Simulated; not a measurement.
## CH6BFSi, SMILES CB(F)[SiH3]: an atomisation energy, step by step

With the program through its Python package.

Contents of `ch6bfsi.xyz`:
```text
10

C    -0.18880    1.00890   -1.07340
B     0.43320   -0.25740   -0.49300
F     1.37060   -0.98890   -1.28780
Si    0.03990   -0.86100    1.28300
H    -0.00160    1.91310   -0.45040
H     0.15380    1.26300   -2.10660
H    -1.31020    0.91720   -1.13080
H    -0.56020   -2.20950    1.19290
H    -1.02530    0.05540    1.91520
H     1.17180   -0.89200    2.15400
```

Run as a notebook:

**Cell 1**
```python
from collections import Counter

import dft as az
```

**Cell 2**
```python
def energy(molecule, charge=0, unpaired=0):
    calc = (
        molecule.calculation()
        .basis(gaussian="cc-pVDZ")
        .correlation("mp2")
    )
    if charge:
        calc = calc.charge(charge)
    if unpaired:
        calc = calc.spin("collinear", total=unpaired)
    report = calc.run(threads=1, pin="off").report
    if report["published_state_doubts"]:
        print("  doubts:", report["published_state_doubts"])
    return report["free_energy_ev"]

system = az.Crystal.molecule_from_extxyz("ch6bfsi.xyz")
```

**Cell 3**
```python
# Hund ground states
unpaired = {"C": 2, "B": 1, "F": 1, "Si": 2, "H": 1}
counts = Counter(site.symbol for site in system.cartesian_sites)
atom_energy = {s: energy(az.Crystal.molecule().atom(s, (0, 0, 0)), 0, unpaired[s]) for s in counts}
whole = energy(system, 0, 0)
for s, e in atom_energy.items():
    print(f"{s:2s} x{counts[s]}  {e:14.5f} eV")
print(f"CH6BFSi: {whole:.5f} eV")
split = sum(counts[s] * e for s, e in atom_energy.items()) - whole
print(f"atomisation energy (no zero-point term): {23.060548 * split:.1f} kcal/mol, {split / sum(counts.values()):.3f} eV an atom")
```
Output:
```text
C  x1     -1026.91171 eV
B  x1      -668.48776 eV
F  x1     -2707.96395 eV
Si x1     -7861.23376 eV
H  x6       -13.58606 eV
CH6BFSi: -12380.41545 eV
atomisation energy (no zero-point term): 791.0 kcal/mol, 3.430 eV an atom
```

791.0 kcal/mol from the electronic energies, without the zero-point term.

Caveats:
- The settings weren't tested for convergence.
- The geometry is a force-field or estimated start, not a minimum of this method, and the basis set is short of its limit. All parts are taken at fixed geometry, without zero-point energy.
- In double-zeta sets correlated atomisation energies come out some 10 to 15 % low.
- For Al to Cl the sets with a tight d function, cc-pV(X+d)Z, are usual.
- The whole script took 2.6 s on 1 thread of Arm Neoverse N1, with other jobs on the host, peak memory 0.2 GiB.
